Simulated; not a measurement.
# BeGaC2: what a guessed cell relaxes into, part 3 of 3

The task: take a trial cell of BeGaC2 to zero force and stress.

DFT PBE, scalar-relativistic, plane waves, PAW. The steps go on from the part before.

## Step 5: Full relaxation

The end of the coarse run is made exact in the group found at a tolerance of 0.06 Å and reduced to its primitive cell. The moments had died out, so spin is switched off.

input.yaml

```yaml
crystal:
  lattice:
    - [3.2769981396, 0.0, 0.0]
    - [-1.6384990698, 2.837963637, 0.0]
    - [0.0, 0.0, 9.3810621609]
  atoms:
    - { symbol: Be, position: [0.6666666667, 0.3333333333, 0.1796690443] }
    - { symbol: Be, position: [0.3333333333, 0.6666666667, 0.6796690443] }
    - { symbol: Ga, position: [0.0, 0.0, 0.4293461228] }
    - { symbol: Ga, position: [0.0, 0.0, 0.9293461228] }
    - { symbol: C, position: [0.6666666667, 0.3333333333, 0.9861263822] }
    - { symbol: C, position: [0.0, 0.0, 0.2016436106] }
    - { symbol: C, position: [0.3333333333, 0.6666666667, 0.4861263822] }
    - { symbol: C, position: [0.0, 0.0, 0.7016436106] }
basis:
  ecutwfc: 420
kpoints:
  mp_grid: { grid: [12, 12, 4] }
hamiltonian:
  xc: pbe
scf:
  occupations: { method: gaussian, width: 0.1 }
output:
  forces: true
  stress: true
  eigenvalues: true
relax:
  adjacent_minimum: "off"
  f_tol: 0.01
  max_steps: 80
  cell: { stress_tol: 0.05 }
```

The run is started by

```console
> dft run input.yaml --threads 1 --pin off --max-ram 2560MiB --backend cpu --events-out ev --progress --plain --runs-dir out
```

Standard output:

```text
Warning: RAYON_NUM_THREADS=1 ignored (pool sized by the plan → 1); use --threads N
Engine: dft, aarch64-unknown-linux-gnu
Pseudopotentials: kind: paw
Pseudopotential: Be, paw, valence charge 2, recommended cutoff 420 eV (normal), Be.paw
Pseudopotential: Ga, paw, valence charge 13, recommended cutoff 420 eV (normal), Ga.paw
Pseudopotential: C, paw, valence charge 4, recommended cutoff 420 eV (normal), C.paw
Functional definition: PBE
  parameter kappa = 0.804
  parameter beta = 0.06672455060314922
  exchange = pbe_x(kappa = kappa, mu = beta*pi^2/3)
  correlation = pbe_c(beta = beta)
Crystal: 8 atoms, lattice volume = 87.244 Å³
Basis set: ecut = 420 eV, 1783 PW (Γ), exchange–correlation on 48×48×128 points (8 copies of the dense FFT grid, shifted against one another)
Bands: 31, of which v1, the nominal top of the filled ones, is band 23 counted from 1 (22 counted from 0)
Symmetry: 12 space group operations
Space group: P63mc (ITA 186), of the structure as read, at distance tolerance 4.4e-5 Å
k-points: 57 of 576 (time reversal used)
Non-local potential: Be, projectors of the file, l = 0: 2, l = 1: 2, l = 2: 1
Non-local potential: Ga, projectors of the file, l = 0: 2, l = 1: 2, l = 2: 3, l = 3: 1
Non-local potential: C, projectors of the file, l = 0: 2, l = 1: 2, l = 2: 1
PAW form: soft (Blöchl's): semilocal exchange-correlation on the pseudo side does not see the compensation charge
PAW one-centre angular grid: Be, 110 points (default); XC on 64 Gauss nodes
PAW one-centre angular grid: Ga, 590 points (default); XC on 64 Gauss nodes
PAW one-centre angular grid: C, 110 points (default); XC on 64 Gauss nodes
Initial density: superposition of atomic densities (neutral atoms: chi_scale 0, normalization atom), corrected by the library's trained network
Initial wavefunctions: pseudopotential atomic-orbital guess
Functional: x = pbe(κ = 0.804, μ = 0.2195149727645171), c = pbe(β = 0.06672455060314922)
SCF iter   1: F=—  HF=-8745.225550 eV  |F-HF|=—  |Δ(HF+E_count)|=         —  Δρ=5.55e-3  dr2=3.33e-2  ethr=1.77e-3  ⟨swp⟩=6.3  Hψ=7867  notcnv=0  defer=25
preconditioner: auto → Kerker (q_TF=auto, 2.452 Å⁻¹)  [metal: Δε(μ)=0.027 eV  Ē_g=13.562 eV  σ=0.100 eV  W_gap=0.15  n_scr=24 (ndim 8)  ℏωp=27.0 eV  f_vac=0.000  D(μ)=3.03/eV (n_scr^D=24)]
SCF iter   2: F=—  HF=-8745.224118 eV  |F-HF|=—  |Δ(HF+E_count)|=   1.43e-3  Δρ=3.17e-3  dr2=1.18e-2  ethr=7.24e-5  ⟨swp⟩=1.0  Hψ=2223  notcnv=0  defer=42
SCF iter   3: F=—  HF=-8745.223673 eV  |F-HF|=—  |Δ(HF+E_count)|=   4.45e-4  Δρ=7.37e-4  dr2=3.13e-4  ethr=2.57e-5  ⟨swp⟩=2.2  Hψ=2403  notcnv=0  defer=42
SCF iter   4: F=—  HF=-8745.223553 eV  |F-HF|=—  |Δ(HF+E_count)|=   1.20e-4  Δρ=3.66e-4  dr2=1.26e-4  ethr=6.80e-7  ⟨swp⟩=2.4  Hψ=2592  notcnv=0  defer=42
SCF iter   5: F=—  HF=-8745.223589 eV  |F-HF|=—  |Δ(HF+E_count)|=   3.63e-5  Δρ=1.46e-4  dr2=3.60e-5  ethr=2.73e-7  ⟨swp⟩=2.2  Hψ=2938  notcnv=0  defer=42
SCF iter   6: F=—  HF=-8745.223580 eV  |F-HF|=—  |Δ(HF+E_count)|=   9.30e-6  Δρ=6.00e-5  dr2=4.06e-6  ethr=7.82e-8  ⟨swp⟩=2.8  Hψ=3053  notcnv=0  defer=42
SCF iter   7: F=-8745.223580 eV  HF=-8745.223580 eV  |F-HF|=2.02e-8  |Δ(HF+E_count)|=   1.34e-7  Δρ=9.35e-6  dr2=9.08e-8  ethr=2.17e-10  ⟨swp⟩=8.4  Hψ=8263  notcnv=0
SCF 1 converged in 7 iterations: F = -8745.223580 eV  dr2 = 9.08e-8
relax step   1: F+E_penalty+E_count = -8745.22358009 eV  Δ(F+E_penalty+E_count) = +0.000e0 eV  max|allowed force component| = 1.134e-1 eV/Å  Δτ_max = 0.0000 Å  P = -0.421 GPa  Ω = 87.244 Å³  (7 SCF iters, dr2 threshold 1.00e-7 eV, accepted)
Crystal: 8 atoms, lattice volume = 87.213 Å³
Basis set: ecut = 420 eV, 1759 PW (Γ), exchange–correlation on 48×48×128 points (8 copies of the dense FFT grid, shifted against one another)
Initial density: handed on by an earlier stage of this run
Initial wavefunctions: those handed on with the density
iter 1 solved again at ethr=7.55e-6 eV; its pass at ethr=3.10e-3 eV (dr2=3.47e-3 eV) is discarded
SCF iter   1: F=—  HF=-8745.225963 eV  |F-HF|=—  |Δ(HF+E_count)|=         —  Δρ=1.45e-3  dr2=3.56e-3  ethr=7.55e-6  ⟨swp⟩=2.1  Hψ=7015  notcnv=0
preconditioner: auto → Kerker (q_TF=auto, 2.452 Å⁻¹)  [metal: Δε(μ)=0.009 eV  Ē_g=13.555 eV  σ=0.100 eV  W_gap=0.05  n_scr=24 (ndim 8)  ℏωp=27.0 eV  f_vac=0.000  D(μ)=2.92/eV (n_scr^D=24)]
SCF iter   2: F=—  HF=-8745.225625 eV  |F-HF|=—  |Δ(HF+E_count)|=   3.37e-4  Δρ=7.57e-4  dr2=1.03e-3  ethr=7.55e-6  ⟨swp⟩=1.0  Hψ=1767  notcnv=0
SCF iter   3: F=—  HF=-8745.225487 eV  |F-HF|=—  |Δ(HF+E_count)|=   1.39e-4  Δρ=6.89e-5  dr2=3.50e-6  ethr=2.24e-6  ⟨swp⟩=1.1  Hψ=1781  notcnv=0
SCF iter   4: F=—  HF=-8745.225470 eV  |F-HF|=—  |Δ(HF+E_count)|=   1.64e-5  Δρ=3.76e-5  dr2=9.83e-7  ethr=7.62e-9  ⟨swp⟩=2.0  Hψ=3080  notcnv=0
iter 5 did not close the SCF: its close was put off for the readings that it lacked (scf_convergence_deferred on its scf_iter line)
SCF iter   5: F=-8745.225470 eV  HF=-8745.225470 eV  |F-HF|=2.88e-8  |Δ(HF+E_count)|=   9.03e-7  Δρ=1.13e-5  dr2=1.74e-7  ethr=2.14e-9  ⟨swp⟩=2.0  Hψ=2715  notcnv=0
SCF iter   6: F=-8745.225470 eV  HF=-8745.225470 eV  |F-HF|=2.86e-9  |Δ(HF+E_count)|=   7.85e-9  Δρ=4.12e-6  dr2=2.28e-8  ethr=3.79e-10  ⟨swp⟩=2.0  Hψ=5546  notcnv=0
SCF 2 converged in 6 iterations: F = -8745.225470 eV  dr2 = 2.28e-8
relax step   2: F+E_penalty+E_count = -8745.22546956 eV  Δ(F+E_penalty+E_count) = -1.889e-3 eV  max|allowed force component| = 6.020e-2 eV/Å  Δτ_max = 0.0063 Å  P = -0.210 GPa  Ω = 87.213 Å³  energy of the carried Pulay correction = +5.227e-5 eV  (6 SCF iters, dr2 threshold 8.00e-7 eV, accepted)
Crystal: 8 atoms, lattice volume = 87.070 Å³
iter 1 solved again at ethr=6.11e-6 eV; its pass at ethr=3.10e-3 eV (dr2=2.81e-3 eV) is discarded
SCF iter   1: F=—  HF=-8745.226917 eV  |F-HF|=—  |Δ(HF+E_count)|=         —  Δρ=1.41e-3  dr2=2.91e-3  ethr=6.11e-6  ⟨swp⟩=2.0  Hψ=6906  notcnv=0
preconditioner: auto → Kerker (q_TF=auto, 2.453 Å⁻¹)  [metal: Δε(μ)=0.004 eV  Ē_g=13.562 eV  σ=0.100 eV  W_gap=0.02  n_scr=24 (ndim 8)  ℏωp=27.0 eV  f_vac=0.000  D(μ)=2.86/eV (n_scr^D=24)]
SCF iter   2: F=—  HF=-8745.226514 eV  |F-HF|=—  |Δ(HF+E_count)|=   4.03e-4  Δρ=7.28e-4  dr2=8.62e-4  ethr=6.11e-6  ⟨swp⟩=1.0  Hψ=1767  notcnv=0
SCF iter   3: F=—  HF=-8745.226343 eV  |F-HF|=—  |Δ(HF+E_count)|=   1.70e-4  Δρ=9.23e-5  dr2=8.67e-6  ethr=1.87e-6  ⟨swp⟩=2.1  Hψ=2068  notcnv=0
SCF iter   4: F=—  HF=-8745.226331 eV  |F-HF|=—  |Δ(HF+E_count)|=   1.23e-5  Δρ=5.64e-5  dr2=2.03e-6  ethr=1.89e-8  ⟨swp⟩=2.0  Hψ=3075  notcnv=0
SCF iter   5: F=—  HF=-8745.226329 eV  |F-HF|=—  |Δ(HF+E_count)|=   2.05e-6  Δρ=1.43e-5  dr2=3.00e-7  ethr=4.41e-9  ⟨swp⟩=2.1  Hψ=2750  notcnv=0
SCF iter   6: F=-8745.226329 eV  HF=-8745.226329 eV  |F-HF|=3.62e-9  |Δ(HF+E_count)|=   2.30e-8  Δρ=5.21e-6  dr2=2.99e-8  ethr=4.92e-10  ⟨swp⟩=5.5  Hψ=6193  notcnv=0
SCF 3 converged in 6 iterations: F = -8745.226329 eV  dr2 = 2.99e-8
relax step   3: F+E_penalty+E_count = -8745.22632900 eV  Δ(F+E_penalty+E_count) = -8.594e-4 eV  max|allowed force component| = 1.795e-2 eV/Å  Δτ_max = 0.0050 Å  P = +0.080 GPa  Ω = 87.070 Å³  energy of the carried Pulay correction = +2.941e-4 eV  (6 SCF iters, dr2 threshold 2.27e-7 eV, accepted)
[... 11 lines left out ...]
relax step   4: F+E_penalty+E_count = -8745.22631560 eV  Δ(F+E_penalty+E_count) = +1.340e-5 eV  max|allowed force component| = 1.257e-2 eV/Å  Δτ_max = 0.0009 Å  P = +0.019 GPa  Ω = 87.106 Å³  energy of the carried Pulay correction = +2.325e-4 eV  (6 SCF iters, dr2 threshold 3.36e-8 eV, accepted)
[... 10 lines left out ...]
relax step   5: F+E_penalty+E_count = -8745.22627432 eV  Δ(F+E_penalty+E_count) = +4.128e-5 eV  max|allowed force component| = 2.355e-2 eV/Å  Δτ_max = 0.0024 Å  P = +0.033 GPa  Ω = 87.100 Å³  energy of the carried Pulay correction = +2.428e-4 eV  (6 SCF iters, dr2 threshold 9.88e-9 eV, rejected (line search))
[... 12 lines left out ...]
relax step   6: F+E_penalty+E_count = -8745.22634016 eV  Δ(F+E_penalty+E_count) = -2.456e-5 eV  max|allowed force component| = 6.604e-3 eV/Å  Δτ_max = 0.0012 Å  P = -0.006 GPa  Ω = 87.111 Å³  energy of the carried Pulay correction = +2.242e-4 eV  (8 SCF iters, accepted)
Initial wavefunctions: pseudopotential atomic-orbital guess (no wavefunctions were taken with the density)
iter 1 solved again at ethr=4.02e-7 eV; its pass at ethr=3.10e-3 eV (dr2=1.85e-4 eV) is discarded
SCF iter   1: F=—  HF=-8745.226162 eV  |F-HF|=—  |Δ(HF+E_count)|=         —  Δρ=1.22e-5  dr2=2.63e-8  ethr=4.02e-7  ⟨swp⟩=2.9  Hψ=11677  notcnv=0
eigensolver tolerance schedule: the retry pair's looser diagonalisation over-reported the residual by 7038.80 of it (diagonalisation noise at 10.56 of the residual, at the tolerance the schedule requests for it); recorded, not acted on — ethr = c·dr2/N_el stays at c = 1.0e-1
preconditioner: auto → Kerker (q_TF=auto, 2.453 Å⁻¹)  [metal: Δε(μ)=0.012 eV  Ē_g=13.560 eV  σ=0.100 eV  W_gap=0.07  n_scr=24 (ndim 8)  ℏωp=27.0 eV  f_vac=0.000  D(μ)=2.88/eV (n_scr^D=24)]
SCF iter   2: F=—  HF=-8745.226139 eV  |F-HF|=—  |Δ(HF+E_count)|=   2.26e-5  Δρ=6.68e-6  dr2=5.82e-9  ethr=5.71e-11  ⟨swp⟩=3.0  Hψ=3534  notcnv=0
SCF iter   3: F=—  HF=-8745.226139 eV  |F-HF|=—  |Δ(HF+E_count)|=   2.38e-8  Δρ=3.27e-6  dr2=1.46e-9  ethr=1.26e-11  ⟨swp⟩=2.0  Hψ=2503  notcnv=0
iter 4 did not close the SCF: its close was put off for the readings that it lacked (scf_convergence_deferred on its scf_iter line)
SCF iter   4: F=-8745.226139 eV  HF=-8745.226139 eV  |F-HF|=1.82e-12  |Δ(HF+E_count)|=   7.33e-9  Δρ=1.58e-7  dr2=1.27e-11  ethr=3.17e-12  ⟨swp⟩=2.0  Hψ=2503  notcnv=0
iter 5 did not close the SCF: its close was put off for the readings that it lacked (scf_convergence_deferred on its scf_iter line)
SCF iter   5: F=-8745.226139 eV  HF=-8745.226139 eV  |F-HF|=3.64e-12  |Δ(HF+E_count)|=  3.64e-12  Δρ=7.33e-8  dr2=3.02e-12  ethr=1.00e-12  ⟨swp⟩=1.0  Hψ=1767  notcnv=0
iter 6 did not close the SCF: its close was put off for the readings that it lacked (scf_convergence_deferred on its scf_iter line)
SCF iter   6: F=-8745.226139 eV  HF=-8745.226139 eV  |F-HF|=1.82e-12  |Δ(HF+E_count)|=    0.00e0  Δρ=3.53e-8  dr2=9.90e-13  ethr=1.00e-12  ⟨swp⟩=1.0  Hψ=1767  notcnv=0
iter 7 did not close the SCF: its close was put off for the readings that it lacked (scf_convergence_deferred on its scf_iter line)
SCF iter   7: F=-8745.226139 eV  HF=-8745.226139 eV  |F-HF|=3.64e-12  |Δ(HF+E_count)|=  1.82e-12  Δρ=1.49e-8  dr2=1.80e-13  ethr=1.00e-12  ⟨swp⟩=1.0  Hψ=1767  notcnv=0
SCF iter   8: F=-8745.226139 eV  HF=-8745.226139 eV  |F-HF|=1.82e-12  |Δ(HF+E_count)|=  1.82e-12  Δρ=4.94e-9  dr2=1.75e-14  ethr=1.00e-12  ⟨swp⟩=2.0  Hψ=4336  notcnv=0
SCF 7 converged in 8 iterations: F = -8745.226139 eV  dr2 = 1.75e-14
relax step   7: F+E_penalty+E_count = -8745.22613907 eV  Δ(F+E_penalty+E_count) = +2.011e-4 eV  max|allowed force component| = 6.615e-3 eV/Å  Δτ_max = 0.0000 Å  P = -0.010 GPa  Ω = 87.111 Å³  stress off target by 3.38e-2 GPa  SCF on the basis re-selected at this cell (its energy is not comparable with the rows above)  (8 SCF iters)
basis re-selected at this cell: Δ(F+E_penalty+E_count) = +2.011e-4 eV, ΔP = -0.003 GPa vs the last step (what re-selecting the basis moved, of the pressure what is left beyond the Pulay correction that the steps carried, after the strain that the cell walked since its last selection, with what the two solves' SCF thresholds leave and, on support functions, any second-order correction that the steps lacked; it is no measure of the basis error at this ecutwfc). This SCF's stress stands 3.38e-2 GPa from its target on what of the cell is left free (relax.cell.stress_tol is 5.00e-2 GPa) and its largest allowed force component is 6.62e-3 eV/Å (relax.f_tol is 1.00e-2 eV/Å): within both
SCF converged after 8 iterations
Free energy (F): -8745.226139 eV
Harris-Foulkes:  -8745.226139 eV  (|F-HF|=1.82e-12)
Internal energy: -8745.211742 eV  (E = F + TS)
E sigma→0 (E₀):  -8745.218941 eV
Entropy (-TS):   -0.014397 eV (-1.800 meV/atom)
Fermi energy:    7.225023 eV
--- Per-component energies (eV) ---
  E_band       = -74.193985
  E_kinetic    = 606.726807
  E_local      = -4653.037285  (includes V_loc(G=0)·N_el)
  E_nonlocal   = 969.536945
  E_hartree    = 2118.058550
  E_xc         = -363.654095
  E_vxc        = -387.495731  (∫ρ·V_xc dr)
  E_paw        = -4489.682155  (= ΣΔE_a)
  E_vpaw       = -846.041553  (= ΣTr[D̂ρ^β])
  E_aug_tail   = -0.000273  (compensation charges beyond the density's cutoff)
  E_ewald      = -2933.160235
  E_smearing   = -0.014397  (= −TS)
  E_closure    = -0.000000  (closes the sum)
  Σ components = -8745.226139   (vs F -8745.226139, Δ=0.00e0)
--- Forces (eV/Å), atoms counted from 1 ---
  atom   1  Be     0.00000000    -0.00000000     0.00062391
  atom   2  Be     0.00000000     0.00000000     0.00062391
  atom   3  Ga     0.00000000    -0.00000000    -0.00640366
  atom   4  Ga     0.00000000     0.00000000    -0.00640366
  atom   5  C      0.00000000    -0.00000000     0.00661693
  atom   6  C      0.00000000     0.00000000    -0.00083099
  atom   7  C     -0.00000000     0.00000000     0.00661693
  atom   8  C      0.00000000    -0.00000000    -0.00083099
  max |Σ_I F_I| component: 1.24e-5 eV/Å
--- Stress (GPa, compression-positive) ---
        0.002369       0.000000       0.000000
        0.000000       0.002369       0.000000
       -0.000000       0.000000      -0.033750
  P = ⅓ Tr σ = -0.0097 GPa (-0.097 kbar)
--- Band table (eV; the first three rows and the last of 57) ---
  k-point 0: bands = ["-7.0326", "-7.0158", "-6.7483", "-6.7483", "-6.7470", "-6.7470", "-6.5365", "-6.5365", "-6.5338", "-6.5338", "-6.0579", "-5.1941", "-3.7846", "-1.4278", "1.5061", "5.6492", "6.2601", "6.8327", "6.8327", "7.2786", "7.2786", "8.1003", "8.1003", "8.6521", "8.6521", "9.2514", "12.7637", "13.9011", "14.3728", "14.6678", "15.7166"]
  k-point 1: bands = ["-7.0306", "-7.0189", "-6.7481", "-6.7481", "-6.7472", "-6.7472", "-6.5361", "-6.5361", "-6.5342", "-6.5342", "-5.9750", "-5.4049", "-3.4284", "-1.8633", "2.0593", "4.5590", "6.8809", "6.8809", "7.1843", "7.1843", "7.2454", "8.2097", "8.2097", "8.5876", "8.5876", "8.9875", "12.8940", "13.6470", "14.4218", "14.6416", "15.8840"]
  k-point 2: bands = ["-7.0254", "-7.0254", "-6.7477", "-6.7477", "-6.7477", "-6.7477", "-6.5351", "-6.5351", "-6.5351", "-6.5351", "-5.7388", "-5.7388", "-2.6795", "-2.6795", "3.2245", "3.2245", "7.0130", "7.0130", "7.0130", "7.0130", "8.2723", "8.2723", "8.4175", "8.4175", "8.4175", "8.4175", "13.2257", "13.2257", "14.5370", "14.5370", "15.9467"]
  k-point 56: bands = ["-6.9975", "-6.9975", "-6.7112", "-6.7112", "-6.6636", "-6.6636", "-6.5823", "-6.5823", "-6.5305", "-6.5305", "-2.1734", "-2.1734", "-1.9925", "-1.9925", "1.6833", "1.6833", "2.5408", "2.5408", "4.3889", "4.3889", "4.6829", "4.6829", "7.0130", "7.0130", "7.2006", "7.2006", "13.7016", "13.7016", "15.2226", "15.2226", "17.3071"]
--- Relaxed structure (6 steps of the walk, 5 accepted, 1 SCFs on fresh bases) ---
  F+E_penalty+E_count = -8745.22613907 eV   max|allowed force component| = 6.615e-3 eV/Å   (the final SCF, on the basis selected at the relaxed cell)
  cell:  # Å, volume = 87.1110 Å³
    - [3.2698941656903306, 0.0, -4.743334447653805e-35]
    - [-1.6349470828451653, 2.8318114151743488, -1.7361809064871215e-35]
    - [-3.055217158154031e-34, -5.43149717005161e-34, 9.407516762360384]
  atoms:
    - { symbol: Be, position: [0.6666666666666666, 0.3333333333333333, 0.1785182372637409] }
    - { symbol: Be, position: [0.3333333333333333, 0.6666666666666666, 0.6785182372637407] }
    - { symbol: Ga, position: [-2.9284808611221348e-33, -4.583586506540421e-33, 0.429347054764642] }
    - { symbol: Ga, position: [2.973925938734453e-33, 4.713657437632868e-33, 0.9293470547646417] }
    - { symbol: C, position: [0.6666666666666666, 0.3333333333333333, 0.9870176796006721] }
    - { symbol: C, position: [2.965921960142279e-33, 7.518665342930892e-33, 0.2019021882709452] }
    - { symbol: C, position: [0.3333333333333333, 0.6666666666666666, 0.4870176796006721] }
    - { symbol: C, position: [-4.3819112862217785e-33, -8.587509081038409e-33, 0.7019021882709453] }
```

It took 78 s on 1 thread of Arm Neoverse V2, shared host; peak memory 0.41 GiB.

Relaxation path:

| step | E - E(step 1) (eV/cell) | largest force component (eV/Å) | pressure (GPa) | volume (Å³) |
| --- | --- | --- | --- | --- |
| 1 | 0.0000 | 0.1134 | -0.42 | 87.24 |
| 2 | -0.0019 | 0.0602 | -0.21 | 87.21 |
| 3 | -0.0027 | 0.0179 | 0.08 | 87.07 |
| 4 | -0.0027 | 0.0126 | 0.02 | 87.11 |
| 5 | -0.0027 | 0.0236 | 0.03 | 87.10 |
| 6 | -0.0028 | 0.0066 | -0.01 | 87.11 |
| 7 | -0.0026 | 0.0066 | -0.01 | 87.11 |

Step 1 is the start. Step 7 repeats the geometry before it on a plane-wave basis chosen anew for that cell, so its energy need not be comparable with the rows above. Step 5 was tried and not accepted.

|  | before | after | change |
| --- | --- | --- | --- |
| a (Å) | 3.277 | 3.270 | -0.2 % |
| b (Å) | 3.277 | 3.270 | -0.2 % |
| c (Å) | 9.381 | 9.408 | +0.3 % |
| volume (Å³/atom) | 10.91 | 10.89 | -0.2 % |
| shortest distance (Å) | 1.816 | 1.802 | -0.8 % |
| space group (0.01 Å) | P6_3mc | P6_3mc | same |

Forces and stress were held to the start's 12 operations: a distortion of lower symmetry was not tested.

## Step 6: Results

The summary covers parts 1 to 3. Changes of volume or cell count from the first structure of part 1.

```
                              quantity                                                                       value
symmetry at the end (tolerance 0.05 Å)                                                space group P6_3mc (No. 186)
                     conventional cell  a = 3.270 Å, b = 3.270 Å, c = 9.408 Å, α = 90.00°, β = 90.00°, γ = 120.00°
                                volume                                                               10.89 Å³/atom
              energy over the elements                                                               +1.27 eV/atom
                       gap on the mesh                                                                none (metal)
```

In words: The space group P6_3mc (No. 186) is kept, and the volume per atom grows by 3.4 % from the first guess. With a positive formation energy it can't be a ground state. No finished test with a distortion of lower symmetry is shown, so the end may be a saddle point. Other magnetic orders were not searched.
